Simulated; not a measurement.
# Monolayer of PtSe2, 48 atoms, part 2 of 3

unnamed code, PAW. The steps go on from the part before.

## Step 3: HSE06 single point

File in.yaml:

```yaml
crystal:
  lattice:
    - [14.801083, 0.000000, 0.000000]
    - [-7.400542, 12.818114, 0.000000]
    - [0.000000, 0.000000, 18.000000]
  atoms:
    - { symbol: Pt, position: [0.000000, 0.000000, 0.500000] }
    - { symbol: Pt, position: [0.000000, 0.250000, 0.500000] }
    - { symbol: Pt, position: [0.000000, 0.500000, 0.500000] }
    - { symbol: Pt, position: [0.000000, 0.750000, 0.500000] }
    - { symbol: Pt, position: [0.250000, 0.000000, 0.500000] }
    - { symbol: Pt, position: [0.250000, 0.250000, 0.500000] }
    - { symbol: Pt, position: [0.250000, 0.500000, 0.500000] }
    - { symbol: Pt, position: [0.250000, 0.750000, 0.500000] }
    - { symbol: Pt, position: [0.500000, 0.000000, 0.500000] }
    - { symbol: Pt, position: [0.500000, 0.250000, 0.500000] }
    - { symbol: Pt, position: [0.500000, 0.500000, 0.500000] }
    - { symbol: Pt, position: [0.500000, 0.750000, 0.500000] }
    - { symbol: Pt, position: [0.750000, 0.000000, 0.500000] }
    - { symbol: Pt, position: [0.750000, 0.250000, 0.500000] }
    - { symbol: Pt, position: [0.750000, 0.500000, 0.500000] }
    - { symbol: Pt, position: [0.750000, 0.750000, 0.500000] }
    - { symbol: Se, position: [0.083333, 0.166667, 0.571975] }
    - { symbol: Se, position: [0.083333, 0.416667, 0.571975] }
    - { symbol: Se, position: [0.083333, 0.666667, 0.571975] }
    - { symbol: Se, position: [0.083333, 0.916667, 0.571975] }
    - { symbol: Se, position: [0.333333, 0.166667, 0.571975] }
    - { symbol: Se, position: [0.333333, 0.416667, 0.571975] }
    - { symbol: Se, position: [0.333333, 0.666667, 0.571975] }
    - { symbol: Se, position: [0.333333, 0.916667, 0.571975] }
    - { symbol: Se, position: [0.583333, 0.166667, 0.571975] }
    - { symbol: Se, position: [0.583333, 0.416667, 0.571975] }
    - { symbol: Se, position: [0.583333, 0.666667, 0.571975] }
    - { symbol: Se, position: [0.583333, 0.916667, 0.571975] }
    - { symbol: Se, position: [0.833333, 0.166667, 0.571975] }
    - { symbol: Se, position: [0.833333, 0.416667, 0.571975] }
    - { symbol: Se, position: [0.833333, 0.666667, 0.571975] }
    - { symbol: Se, position: [0.833333, 0.916667, 0.571975] }
    - { symbol: Se, position: [0.166667, 0.083333, 0.428025] }
    - { symbol: Se, position: [0.166667, 0.333333, 0.428025] }
    - { symbol: Se, position: [0.166667, 0.583333, 0.428025] }
    - { symbol: Se, position: [0.166667, 0.833333, 0.428025] }
    - { symbol: Se, position: [0.416667, 0.083333, 0.428025] }
    - { symbol: Se, position: [0.416667, 0.333333, 0.428025] }
    - { symbol: Se, position: [0.416667, 0.583333, 0.428025] }
    - { symbol: Se, position: [0.416667, 0.833333, 0.428025] }
    - { symbol: Se, position: [0.666667, 0.083333, 0.428025] }
    - { symbol: Se, position: [0.666667, 0.333333, 0.428025] }
    - { symbol: Se, position: [0.666667, 0.583333, 0.428025] }
    - { symbol: Se, position: [0.666667, 0.833333, 0.428025] }
    - { symbol: Se, position: [0.916667, 0.083333, 0.428025] }
    - { symbol: Se, position: [0.916667, 0.333333, 0.428025] }
    - { symbol: Se, position: [0.916667, 0.583333, 0.428025] }
    - { symbol: Se, position: [0.916667, 0.833333, 0.428025] }
kpoints:
  mp_grid: { grid: [1, 1, 1] }
hamiltonian:
  xc: hse06
scf:
  occupations: { method: fermi_dirac, width: 0.01 }
output:
  forces: true
  eigenvalues: true
  populations: true
  eigenstates: { kpoints: [[0, 0, 0]], e_range: [-6.0, 6.0], localisation: true }
```

The program printed:

```text
Pseudopotentials: kind: paw
Functional definition: HSE06
  parameter a = 0.25
  parameter omega = 0.11/bohr
  exchange = pbe_x - a*pbe_x_sr(omega) + a*exact_x_sr(omega)
  correlation = pbe_c
Crystal: 48 atoms, lattice volume = 3414.995 Å³
Basis set: ecut = 420 eV, 66631 PW (Γ), exchange–correlation on 200×200×250 points (8 copies of the dense FFT grid, shifted against one another)
Bands: 480, of which v1, the nominal top of the filled ones, is band 400 counted from 1 (399 counted from 0)
Symmetry: 192 space group operations
Space group: P-3m1 (ITA 164), of the structure as read, at distance tolerance 1.5e-4 Å
k-points: 1
Non-local potential: Pt, projectors of the file, l = 0: 3, l = 1: 2, l = 2: 2, l = 3: 1
Non-local potential: Se, projectors of the file, l = 0: 2, l = 1: 2, l = 2: 3, l = 3: 1
PAW form: soft (Blöchl's): semilocal exchange-correlation on the pseudo side does not see the compensation charge
PAW frozen core: Pt, regenerated for the run's functional, and the local potential with it (the file was generated under x = pbe(κ = 0.804, μ = 0.2195149727645171), c = pbe(β = 0.06672455060314922))
PAW frozen core: Se, regenerated for the run's functional, and the local potential with it (the file was generated under x = pbe(κ = 0.804, μ = 0.2195149727645171), c = pbe(β = 0.06672455060314922))
PAW one-centre angular grid: Pt, 590 points (default); XC on 64 Gauss nodes
PAW one-centre angular grid: Se, 590 points (default); XC on 64 Gauss nodes
Initial density: superposition of atomic densities (neutral atoms: chi_scale 0, normalization atom), corrected by the library's trained network
Initial wavefunctions: pseudopotential atomic-orbital guess
Functional: x = pbe(κ = 0.804, μ = 0.2195149727645171), c = pbe(β = 0.06672455060314922), warm-up for x = pbe(κ = 0.804, μ = 0.2195149727645171) + 0.25 (exact − pbe) at short range (hse, ω = 0.20786987370883472 Å⁻¹), c = pbe(β = 0.06672455060314922); HSE06 as pw.x's `hse` composes it (authors' and Libxc's form: `xc: wpbeh`)
SCF iter   1: F=—  HF=-375396.573284 eV  |F-HF|=—  |Δ(HF+E_count)|=         —  Δρ=3.47e-3  dr2=5.50e-1  ethr=1.77e-3  ⟨swp⟩=20.0  Hψ=2224  notcnv=0
preconditioner: auto → none  [insulator: Δε(μ)=1.481 eV  Ē_g=9.332 eV  σ=0.010 eV  W_gap=1.00  n_scr=540 (ndim 8)  ℏωp=11.9 eV  f_vac=0.680  D(μ)=0.00/eV (n_scr^D=0)]
SCF iter   2: F=—  HF=-375396.711081 eV  |F-HF|=—  |Δ(HF+E_count)|=   1.38e-1  Δρ=3.97e-3  dr2=1.19e0  ethr=6.88e-5  ⟨swp⟩=8.0  Hψ=1409  notcnv=0  defer=1
iter 3 solved again at ethr=4.57e-7 eV; its pass at ethr=6.88e-5 eV (dr2=3.66e-3 eV) is discarded
SCF iter   3: F=—  HF=-375396.496767 eV  |F-HF|=—  |Δ(HF+E_count)|=   2.14e-1  Δρ=5.23e-4  dr2=7.30e-3  ethr=4.57e-7  ⟨swp⟩=9.0  Hψ=2856  notcnv=0  defer=7
eigensolver tolerance schedule calibrated: the retry pair's looser diagonalisation under-reported the residual by θ = 0.50 (0.23/decade); ethr = c·dr2/N_el runs at the constant in force after the calibration composes with the one it found (an armed cap, an earlier calibration), c = 1.9e-2
SCF iter   4: F=—  HF=-375396.499149 eV  |F-HF|=—  |Δ(HF+E_count)|=   2.38e-3  Δρ=1.48e-4  dr2=4.87e-4  ethr=1.74e-7  ⟨swp⟩=16.0  Hψ=1606  notcnv=0  defer=1
SCF iter   5: F=-375396.499744 eV  HF=-375396.499671 eV  |F-HF|=7.31e-5  |Δ(HF+E_count)|=   5.22e-4  Δρ=4.58e-5  dr2=2.88e-5  ethr=1.16e-8  ⟨swp⟩=8.0  Hψ=1543  notcnv=0  defer=1
SCF 1 stopped early in 5 iterations: F = -375396.499744 eV  dr2 = 2.88e-5
Initial density: handed on by an earlier stage of this run
Initial wavefunctions: those handed on with the density
Functional: x = pbe(κ = 0.804, μ = 0.2195149727645171) + 0.25 (exact − pbe) at short range (hse, ω = 0.20786987370883472 Å⁻¹), c = pbe(β = 0.06672455060314922); HSE06 as pw.x's `hse` composes it (authors' and Libxc's form: `xc: wpbeh`)
Exchange kernel: α = 0.2500, screened, ω = 0.2079 Å⁻¹, Wigner–Seitz truncation, v(0) = 1026.6906 eV·Å³, q-mesh 1×1×1, nearest image of the exchange supercell L = 14.80 Å, pair-density grid 72×72×81, without the augmentation charges, whose exchange is taken in its separable form (sized by the pseudopotential files, 90×90×125 at the most), smooth part of the exact exchange by density-matrix convolut [...]
Frozen-core exchange: fock
SCF iter   1: F=—  HF=-375480.930615 eV  |F-HF|=—  |Δ(HF+E_count)|=         —  Δρ=3.69e-3  dr2=1.91e-1  ethr=3.60e-8  ⟨swp⟩=20.0  Hψ=2826  notcnv=6
preconditioner: auto → none  [insulator: Δε(μ)=1.962 eV  Ē_g=10.712 eV  σ=0.010 eV  W_gap=1.00  n_scr=540 (ndim 8)  ℏωp=11.9 eV  f_vac=0.681  D(μ)=0.00/eV (n_scr^D=0)]
SCF iter   2: F=—  HF=-375480.768734 eV  |F-HF|=—  |Δ(HF+E_count)|=   1.62e-1  Δρ=1.78e-3  dr2=4.32e-2  ethr=3.60e-8  ⟨swp⟩=6.0  Hψ=1978  notcnv=0
SCF iter   3: F=—  HF=-375480.760437 eV  |F-HF|=—  |Δ(HF+E_count)|=   8.30e-3  Δρ=4.34e-4  dr2=2.40e-2  ethr=3.60e-8  ⟨swp⟩=6.0  Hψ=1798  notcnv=0
SCF iter   4: F=—  HF=-375480.984945 eV  |F-HF|=—  |Δ(HF+E_count)|=   2.25e-1  Δρ=7.05e-4  dr2=6.75e-3  ethr=3.60e-8  ⟨swp⟩=9.0  Hψ=2024  notcnv=0
SCF iter   5: F=—  HF=-375480.982875 eV  |F-HF|=—  |Δ(HF+E_count)|=   2.07e-3  Δρ=9.51e-5  dr2=1.06e-3  ethr=3.60e-8  ⟨swp⟩=5.0  Hψ=1477  notcnv=0
SCF iter   6: F=—  HF=-375480.989075 eV  |F-HF|=—  |Δ(HF+E_count)|=   6.20e-3  Δρ=1.43e-4  dr2=3.23e-4  ethr=2.52e-9  ⟨swp⟩=5.0  Hψ=1861  notcnv=0
SCF iter   7: F=-375480.988991 eV  HF=-375480.988993 eV  |F-HF|=2.21e-6  |Δ(HF+E_count)|=   8.25e-5  Δρ=8.56e-6  dr2=3.87e-5  ethr=2.52e-9  ⟨swp⟩=4.0  Hψ=1213  notcnv=0
SCF 2 stopped early in 7 iterations: F = -375480.988991 eV  dr2 = 3.87e-5
  Residual-converged pass: ⟨swp⟩=4.0  Hψ=1197  notcnv=0  max |occ|·‖R‖ = 6.7e-6 eV (tolerance 6.7e-6 eV)  dr2=3.88e-5  dr2_onsite=4.02e-7  max |Δocc| = 0.0e0
[... from here the SCF cycle lines were not kept, up to the last twenty ...]
hybrid outer 1: dexx = +2.752e-1 eV, tail = 1.60e-3 eV
SCF iter   1: F=—  HF=-375480.994928 eV  |F-HF|=—  |Δ(HF+E_count)|=         —  Δρ=4.72e-5  dr2=2.68e-5  ethr=1.00e-6  ⟨swp⟩=4.0  Hψ=984  notcnv=0
preconditioner: auto → none  [insulator: Δε(μ)=2.027 eV  Ē_g=10.734 eV  σ=0.010 eV  W_gap=1.00  n_scr=540 (ndim 8)  ℏωp=11.9 eV  f_vac=0.681  D(μ)=0.00/eV (n_scr^D=0)]
SCF iter   2: F=—  HF=-375480.994999 eV  |F-HF|=—  |Δ(HF+E_count)|=   7.09e-5  Δρ=2.01e-5  dr2=7.32e-6  ethr=5.50e-10  ⟨swp⟩=6.0  Hψ=1879  notcnv=0
SCF iter   3: F=—  HF=-375480.994997 eV  |F-HF|=—  |Δ(HF+E_count)|=   2.24e-6  Δρ=7.07e-6  dr2=9.65e-7  ethr=1.37e-10  ⟨swp⟩=5.0  Hψ=1343  notcnv=0
SCF iter   4: F=—  HF=-375480.995001 eV  |F-HF|=—  |Δ(HF+E_count)|=   4.01e-6  Δρ=2.21e-6  dr2=1.29e-7  ethr=1.26e-11  ⟨swp⟩=6.0  Hψ=1573  notcnv=0
SCF iter   5: F=—  HF=-375480.995001 eV  |F-HF|=—  |Δ(HF+E_count)|=   5.65e-8  Δρ=3.61e-7  dr2=2.17e-8  ethr=1.12e-11 (applied; sched 2.67e-12)  ⟨swp⟩=4.0  Hψ=1170  notcnv=0
SCF iter   6: F=-375480.995001 eV  HF=-375480.995001 eV  |F-HF|=3.73e-9  |Δ(HF+E_count)|=   8.31e-8  Δρ=5.15e-7  dr2=6.78e-9  ethr=1.28e-11 (applied; sched 1.00e-12)  ⟨swp⟩=3.0  Hψ=953  notcnv=0
SCF 3 converged in 6 iterations: F = -375480.995001 eV  dr2 = 6.78e-9
  Residual-converged pass: ⟨swp⟩=3.0  Hψ=904  notcnv=0  max |occ|·‖R‖ = 2.0e-6 eV (tolerance 2.2e-6 eV)  dr2=6.67e-9  dr2_onsite=3.00e-10  max |Δocc| = 0.0e0
hybrid outer 2: dexx = +3.740e-5 eV, tail = 7.81e-7 eV, Δε = 2.65e-3 eV (about 9.11e-5 eV left of the loop's levels), ΔF = 3.97e-3 eV/Å (tail 1.04e-3)
SCF iter   1: F=—  HF=-375480.995006 eV  |F-HF|=—  |Δ(HF+E_count)|=         —  Δρ=1.78e-6  dr2=5.36e-8  ethr=4.88e-10  ⟨swp⟩=16.0  Hψ=1172  notcnv=0
preconditioner: auto → none  [insulator: Δε(μ)=2.028 eV  Ē_g=10.734 eV  σ=0.010 eV  W_gap=1.00  n_scr=540 (ndim 8)  ℏωp=11.9 eV  f_vac=0.681  D(μ)=0.00/eV (n_scr^D=0)]
SCF iter   2: F=-375480.995006 eV  HF=-375480.995006 eV  |F-HF|=1.22e-9  |Δ(HF+E_count)|=   2.27e-9  Δρ=3.54e-7  dr2=3.67e-9  ethr=2.50e-11 (applied; sched 1.21e-12)  ⟨swp⟩=4.0  Hψ=1085  notcnv=0
SCF 4 converged in 2 iterations: F = -375480.995006 eV  dr2 = 3.67e-9
  Residual-converged pass: ⟨swp⟩=3.0  Hψ=877  notcnv=0  max |occ|·‖R‖ = 4.9e-6 eV (tolerance 5.1e-6 eV)  dr2=3.61e-9  dr2_onsite=8.13e-10  max |Δocc| = 0.0e0
hybrid outer 3: dexx = +9.396e-9 eV, tail = 9.08e-9 eV, Δε = 7.03e-5 eV (about 1.45e-5 eV left of the loop's levels), ΔF = 2.58e-4 eV/Å (tail 2.39e-4)
NSCF: frozen V_eff on 1 k-points
hybrid SCF converged: 3 outer / 15 inner (+5 warm-up), last move |dexx| = 9.40e-9 eV, tail = 9.08e-9 eV
Stability not checked: this state was not tested for a lower state beside it, because the functional holds exact exchange (a hybrid, or Hartree-Fock), whose exchange loop this test does not read (fock_operator; see scf.lower_state_search)
Free energy (F): -375480.995006 eV
Harris-Foulkes:  -375480.995006 eV  (|F-HF|=1.22e-9)
Internal energy: -375480.995006 eV  (E = F + TS)
E sigma→0 (E₀):  -375480.995006 eV
Fermi energy:    -0.006751 eV
--- Per-component energies (eV) ---
  E_band       = -27767.181953
  E_kinetic    = 13957.199402
  E_local      = -662353.339398  (includes V_loc(G=0)·N_el)
  E_nonlocal   = -15857.045233
  E_hartree    = 322179.573504
  E_xc         = -6010.477412
  E_vxc        = -6344.932164  (∫ρ·V_xc dr)
  E_exx        = -3204.629070  (= α·E_x^exact, valence–valence)
  E_paw        = -210763.488489  (= ΣΔE_a)
  E_vpaw       = 4881.061970  (= ΣTr[D̂ρ^β])
  E_aug_tail   = -0.015672  (compensation charges beyond the density's cutoff)
  E_ewald      = 186637.943401
  E_core_change = -66.716043  (= ΣΔE_core)
  E_smearing   = -0.000000  (= −TS)
  E_closure    = 0.000003  (closes the sum)
  Σ components = -375480.995006   (vs F -375480.995006, Δ=-5.82e-11)
--- Forces (eV/Å), atoms counted from 1 ---
  atom   1  Pt    -0.00000000     0.00000000    -0.00000000
  atom   2  Pt    -0.00000000     0.00000000     0.00000000
  atom   3  Pt    -0.00000000    -0.00000000    -0.00000000
  atom   4  Pt     0.00000000    -0.00000000    -0.00000000
  atom   5  Pt    -0.00000000    -0.00000000    -0.00000000
  atom   6  Pt    -0.00000000     0.00000000     0.00000000
  atom   7  Pt    -0.00000000    -0.00000000    -0.00000000
  atom   8  Pt    -0.00000000    -0.00000000    -0.00000000
  atom   9  Pt    -0.00000000     0.00000000    -0.00000000
  atom  10  Pt    -0.00000000     0.00000000    -0.00000000
  atom  11  Pt    -0.00000000     0.00000000     0.00000000
  atom  12  Pt    -0.00000000    -0.00000000    -0.00000000
  atom  13  Pt    -0.00000000    -0.00000000     0.00000000
  atom  14  Pt    -0.00000000     0.00000000    -0.00000000
  atom  15  Pt    -0.00000000     0.00000000    -0.00000000
  atom  16  Pt    -0.00000000    -0.00000000    -0.00000000
  atom  17  Se     0.00000000    -0.00000000     0.06725243
  atom  18  Se     0.00000000    -0.00000000     0.06725243
  atom  19  Se     0.00000000     0.00000000     0.06725243
  atom  20  Se     0.00000000    -0.00000000     0.06725243
  atom  21  Se     0.00000000    -0.00000000     0.06725243
  atom  22  Se     0.00000000     0.00000000     0.06725243
  atom  23  Se     0.00000000    -0.00000000     0.06725243
  atom  24  Se     0.00000000    -0.00000000     0.06725243
  atom  25  Se     0.00000000     0.00000000     0.06725243
  atom  26  Se     0.00000000     0.00000000     0.06725243
  atom  27  Se     0.00000000     0.00000000     0.06725243
  atom  28  Se     0.00000000     0.00000000     0.06725243
  atom  29  Se     0.00000000     0.00000000     0.06725243
  atom  30  Se     0.00000000     0.00000000     0.06725243
  atom  31  Se     0.00000000     0.00000000     0.06725243
  atom  32  Se     0.00000000    -0.00000000     0.06725243
  atom  33  Se     0.00000000     0.00000000    -0.06725243
  atom  34  Se     0.00000000    -0.00000000    -0.06725243
  atom  35  Se     0.00000000    -0.00000000    -0.06725243
  atom  36  Se     0.00000000     0.00000000    -0.06725243
  atom  37  Se     0.00000000     0.00000000    -0.06725243
  atom  38  Se     0.00000000    -0.00000000    -0.06725243
  atom  39  Se     0.00000000    -0.00000000    -0.06725243
  atom  40  Se     0.00000000     0.00000000    -0.06725243
  atom  41  Se     0.00000000     0.00000000    -0.06725243
  atom  42  Se     0.00000000     0.00000000    -0.06725243
  atom  43  Se     0.00000000    -0.00000000    -0.06725243
  atom  44  Se     0.00000000     0.00000000    -0.06725243
  atom  45  Se     0.00000000     0.00000000    -0.06725243
  atom  46  Se     0.00000000    -0.00000000    -0.06725243
  atom  47  Se     0.00000000    -0.00000000    -0.06725243
  atom  48  Se     0.00000000     0.00000000    -0.06725243
  max |Σ_I F_I| component: 1.15e-15 eV/Å
--- Band table (eV) ---
  k-point 0: bands = [... 388 lower levels ..., "-1.5704", "-1.5704", "-1.5704", "-1.5704", "-1.3009", "-1.3009", "-1.3009", "-1.3009", "-1.3009", "-1.3009", "-1.0150", "-1.0150", "1.0125", "1.0125", "1.0125", "1.0125", "1.0125", "1.0125", "1.1599", "1.1599", "1.1599", "1.1599", "1.1599", "1.1599", ... 68 higher levels ...]
--- Löwdin populations: 48 sites ---
  site symbol       q [e]
     0     Pt     17.3928
     1     Pt     17.3928
     2     Pt     17.3928
     3     Pt     17.3928
     4     Pt     17.3928
     5     Pt     17.3928
     6     Pt     17.3928
     7     Pt     17.3928
     8     Pt     17.3928
     9     Pt     17.3928
    10     Pt     17.3928
    11     Pt     17.3928
    12     Pt     17.3928
    13     Pt     17.3928
    14     Pt     17.3928
    15     Pt     17.3928
    16     Se     16.1922
    17     Se     16.1922
    18     Se     16.1922
    19     Se     16.1922
    20     Se     16.1922
    21     Se     16.1922
    22     Se     16.1922
    23     Se     16.1922
    24     Se     16.1922
    25     Se     16.1922
    26     Se     16.1922
    27     Se     16.1922
    28     Se     16.1922
    29     Se     16.1922
    30     Se     16.1922
    31     Se     16.1922
    32     Se     16.1922
    33     Se     16.1922
    34     Se     16.1922
    35     Se     16.1922
    36     Se     16.1922
    37     Se     16.1922
    38     Se     16.1922
    39     Se     16.1922
    40     Se     16.1922
    41     Se     16.1922
    42     Se     16.1922
    43     Se     16.1922
    44     Se     16.1922
    45     Se     16.1922
    46     Se     16.1922
    47     Se     16.1922
  spilling = 0.004457 (of n_electrons = 800.000000)
```

Wall time 1.9 min (1 × data-centre GPU with 8 threads, shared host); peak host memory 9 GiB.

Spacing of the frontier levels at the Γ point alone: 2.03 eV (-1.015 to 1.012 eV).

The states next to the gap (eigenstates.tsv), from the top filled level:

```
level (eV)  spin  filling  atoms sharing it  main element  its share  largest atom
      0.00  both     2.00              38.9            Se       0.89             –
      0.00  both     2.00              38.9            Se       0.89             –
      2.03  both     0.00              33.9            Se       0.61             –
      2.03  both     0.00              34.2            Se       0.61             –
      2.03  both     0.00              34.9            Se       0.61             –
      2.03  both     0.00              35.4            Se       0.61             –
      2.03  both     0.00              36.0            Se       0.61             –
      2.03  both     0.00              36.4            Se       0.61             –
```

The top filled level lies 6.10 eV and the lowest empty level 4.07 eV below the vacuum level.

(Continued in part 3 of 3.)
